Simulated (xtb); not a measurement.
**GFN0-xTB run of CH6BBrClP (SMILES [P@@H3+][B@H-](Br)CCl)**

Aim: the vertical singlet–triplet gap of CH6BBrClP at GFN0-xTB, from 2 runs. 

Program for the calculation: xtb 6.7.1.

22 further runs of the same task are left out: 22 set aside as unsound or not needed.

## 1. The system as given

The species is CH6BBrClP (11 atoms), meant as a singlet with charge 0. As SMILES, `[P@@H3+][B@H-](Br)CCl`. The shape is that of a GFN2-xTB optimisation. This is one conformer, not always the lowest.

Bond lengths: P1–B2 1.944 Å, B2–Br3 2.006 Å, B2–C4 1.622 Å, C4–Cl5 1.799 Å, P1–H6 1.377 Å, P1–H7 1.378 Å, P1–H8 1.396 Å, B2–H9 1.183 Å, C4–H10 1.093 Å, C4–H11 1.094 Å. Some angles: P1–B2–Br3 92.7°, P1–B2–C4 109.4°, Br3–B2–C4 113.9°, B2–C4–Cl5 111.8°, P1–B2–H9 110.4°, Br3–B2–H9 111.7°, C4–B2–H9 116.2°, B2–P1–H6 113.4°, B2–P1–H7 113.6°, B2–P1–H8 128.1°.

## 2. Energy and gradient at GFN0-xTB

detailed.inp

```
$chrg 0
$spin 0
$end
```

coord

```
$coord
      1.339059931910      2.493304648831      0.143260137508  p
     -1.116147838249     -0.048376988790     -0.862697770414  b
     -3.858896335531      1.503862947238      1.245159440777  br
     -0.195208708674     -2.800215068732      0.126725033917  c
     -2.196712133571     -5.292782724374     -1.031091265380  cl
      0.560209309645      4.929652952266     -0.330569790981  h
      1.677245319173      2.651418033679      2.719467071426  h
      3.858612876612      2.710075132587     -0.606299729825  h
     -1.559042950078      0.118996054068     -3.047580218445  h
     -0.212254038318     -2.993685229371      2.182936030123  h
      1.703153464341     -3.272287551924     -0.539290041446  h
$end
```

Run with:

```
$ xtb coord --grad --gfn 0 --input detailed.inp --parallel 1 > coord.out 2> xtb.err
```

Log:

```text
* xtb version 6.7.1
   ID    Z sym.   atoms
    1   15 p      1
    2    5 b      2
    3   35 br     3
    4    6 c      4
    5   17 cl     5
    6    1 h      6-11

           -------------------------------------------------
          |                Calculation Setup                |
           -------------------------------------------------

          program call               : xtb coord --grad --gfn 0 --input detailed.inp --parallel 1
          coordinate file            : coord
          omp threads                :                     1

           -------------------------------------------------
          |                 G F N 0 - x T B                 |
           -------------------------------------------------

      * Hamiltonian:
        H0-scaling (s, p, d)           2.000000    2.486800    2.270000
        zeta-weighting                 1.000000
      * Dispersion:
        s8                             2.850000
        a1                             0.800000
        a2                             4.600000
        s9                             0.000000
      * Repulsion:
        kExp                           1.500000
        rExp                           1.000000
      * Coulomb:
        alpha                          0.000000
        third order                    atomic
        anisotropic                    false
      * Polar bond correction:
        rad-shift                      0.053700
        strength                      -0.012900
        en-exp                         3.484700
        en-scale                       0.509700

          ...................................................
          :                      SETUP                      :
          :.................................................:
          :  # basis functions                  50          :
          :  # atomic orbitals                  47          :
          :  # shells                           25          :
          :  # electrons                        32          :
          :  electronic temp.          300.0000000     K    :
          :  accuracy                    1.0000000          :
          :  -> integral cutoff          0.2500000E+02      :
          :  -> integral neglect         0.1000000E-07      :
          ...................................................
  Checking positiv definite overlap ...  done.

         #    Occupation            Energy/Eh            Energy/eV
      -------------------------------------------------------------
         1        2.0000           -0.9715484             -26.4372
       ...           ...                  ...                  ...
        10        2.0000           -0.4787661             -13.0279
        11        2.0000           -0.4594628             -12.5026
        12        2.0000           -0.4419093             -12.0250
        13        2.0000           -0.4364741             -11.8771
        14        2.0000           -0.4309298             -11.7262
        15        2.0000           -0.4170441             -11.3483
        16        2.0000           -0.4096246             -11.1465 (HOMO)
        17                         -0.2324421              -6.3251 (LUMO)
        18                         -0.1939950              -5.2789
        19                         -0.1916407              -5.2148
        20                         -0.1672976              -4.5524
        21                         -0.1412856              -3.8446
       ...                                ...                  ...
        47                          0.9948840              27.0722
      -------------------------------------------------------------
                  HL-Gap            0.1771825 Eh            4.8214 eV
             Fermi-level            0.0000000 Eh            0.0000 eV

 EHT (total)                   0 d,  0 h,  0 min,  0.008 sec
 EHT setup                      ...        0 min,  0.000 sec (  1.685%)
 Coordination number            ...        0 min,  0.000 sec (  0.662%)
 EEQ model density              ...        0 min,  0.000 sec (  1.466%)
 D4 Dispersion                  ...        0 min,  0.000 sec (  2.588%)
 Integral evaluation            ...        0 min,  0.003 sec ( 32.798%)
 Cholesky factorization         ...        0 min,  0.000 sec (  1.106%)
 Zeroth order Hamiltonian       ...        0 min,  0.001 sec (  9.809%)
 Gradient calculation           ...        0 min,  0.004 sec ( 47.349%)

         :::::::::::::::::::::::::::::::::::::::::::::::::::::
         ::                     SUMMARY                     ::
         :::::::::::::::::::::::::::::::::::::::::::::::::::::
         :: total energy             -17.167744364590 Eh    ::
         :: gradient norm              0.025990389720 Eh/a0 ::
         :: HOMO-LUMO gap              4.821382344244 eV    ::
         ::.................................................::
         :: H0 energy                -17.217079263035 Eh    ::
         :: repulsion energy           0.116279379541 Eh    ::
         :: electrostat energy        -0.050368944097 Eh    ::
         :: -> Gsolv                   0.000000000000 Eh    ::
         ::    -> Gsasa                0.000000000000 Eh    ::
         ::    -> Gshift               0.000000000000 Eh    ::
         :: dispersion energy         -0.003737853002 Eh    ::
         :: short-range corr.         -0.012837683998 Eh    ::
         :: add. restraining           0.000000000000 Eh    ::
         :: total charge               0.000000000000 e     ::
         :::::::::::::::::::::::::::::::::::::::::::::::::::::

           -------------------------------------------------
          |                Property Printout                |
           -------------------------------------------------

    * Orbital Energies and Occupations

         #    Occupation            Energy/Eh            Energy/eV
      -------------------------------------------------------------
         1        2.0000           -0.9715484             -26.4372
       ...           ...                  ...                  ...
         4        2.0000           -0.6084641             -16.5572
         5        2.0000           -0.5400453             -14.6954
         6        2.0000           -0.5227480             -14.2247
         7        2.0000           -0.5100130             -13.8782
         8        2.0000           -0.5075426             -13.8109
         9        2.0000           -0.5067720             -13.7900
        10        2.0000           -0.4787661             -13.0279
        11        2.0000           -0.4594628             -12.5026
        12        2.0000           -0.4419093             -12.0250
        13        2.0000           -0.4364741             -11.8771
        14        2.0000           -0.4309298             -11.7262
        15        2.0000           -0.4170441             -11.3483
        16        2.0000           -0.4096246             -11.1465 (HOMO)
        17                         -0.2324421              -6.3251 (LUMO)
        18                         -0.1939950              -5.2789
        19                         -0.1916407              -5.2148
        20                         -0.1672976              -4.5524
        21                         -0.1412856              -3.8446
        22                         -0.1208922              -3.2896
        23                         -0.1041473              -2.8340
        24                         -0.0977246              -2.6592
        25                         -0.0947809              -2.5791
        26                         -0.0919505              -2.5021
        27                         -0.0710373              -1.9330
       ...                                ...                  ...
        47                          0.9948840              27.0722
      -------------------------------------------------------------
                  HL-Gap            0.1771825 Eh            4.8214 eV
             Fermi-level            0.0000000 Eh            0.0000 eV

     #   Z          covCN         q      C6AA      α(0)
     1  15 p        4.493     0.265   152.401    22.121
     2   5 b        3.628    -0.161    39.469    10.100
     3  35 br       1.440    -0.216   186.608    22.040
     4   6 c        3.663     0.012    23.039     6.962
     5  17 cl       0.898    -0.192   103.153    15.525
     6   1 h        0.978    -0.002     3.083     2.744
     7   1 h        0.978    -0.005     3.137     2.768
     8   1 h        0.977    -0.026     3.544     2.942
     9   1 h        0.934     0.145     1.422     1.865
    10   1 h        0.924     0.104     1.752     2.070
    11   1 h        0.924     0.076     2.026     2.226

 Mol. C6AA /au·bohr⁶  :       3190.678969
 Mol. C8AA /au·bohr⁸  :     132045.317270
 Mol. α(0) /au        :         91.362164

Wiberg/Mayer (AO) data.
largest (>0.10) Wiberg bond orders for each atom

 ---------------------------------------------------------------------------
     #   Z sym  total        # sym  WBO       # sym  WBO       # sym  WBO
 ---------------------------------------------------------------------------
     1  15 p    3.798 --     7 h    0.960     6 h    0.959     8 h    0.942
                             2 b    0.715     3 br   0.177
     2   5 b    3.156 --     4 c    0.861     9 h    0.841     1 p    0.715
                             3 br   0.666
     3  35 br   0.900 --     2 b    0.666     1 p    0.177
     4   6 c    3.807 --    10 h    0.973    11 h    0.972     5 cl   0.963
                             2 b    0.861
     5  17 cl   1.031 --     4 c    0.963
     6   1 h    0.968 --     1 p    0.959
     7   1 h    0.970 --     1 p    0.960
     8   1 h    0.971 --     1 p    0.942
     9   1 h    0.872 --     2 b    0.841
    10   1 h    0.993 --     4 c    0.973
    11   1 h    0.994 --     4 c    0.972
 ---------------------------------------------------------------------------

Topologies differ in total number of bonds
Writing topology from bond orders to xtbtopo.mol

 dipole moment from electron density (au)
     X       Y       Z
   2.8117   1.4491   0.0060  total (Debye):    8.040

           -------------------------------------------------
          | TOTAL ENERGY              -17.167744364590 Eh   |
          | GRADIENT NORM               0.025990389720 Eh/α |
          | HOMO-LUMO GAP               4.821382344244 eV   |
           -------------------------------------------------

------------------------------------------------------------------------
------------------------------------------------------------------------
 total:
 * wall-time:     0 d,  0 h,  0 min,  0.030 sec
 *  cpu-time:     0 d,  0 h,  0 min,  0.030 sec
 * ratio c/w:     0.998 speedup
 SCF:
 * wall-time:     0 d,  0 h,  0 min,  0.009 sec
 *  cpu-time:     0 d,  0 h,  0 min,  0.009 sec
 * ratio c/w:     0.995 speedup
```

Standard error:

```text
normal termination of xtb
```

Run time: 0.072 s. Hardware: 1 thread of Intel Xeon Platinum 8259CL at 2.50GHz (Skylake/Cascade Lake), shared host.

[end of part 1 of 2]
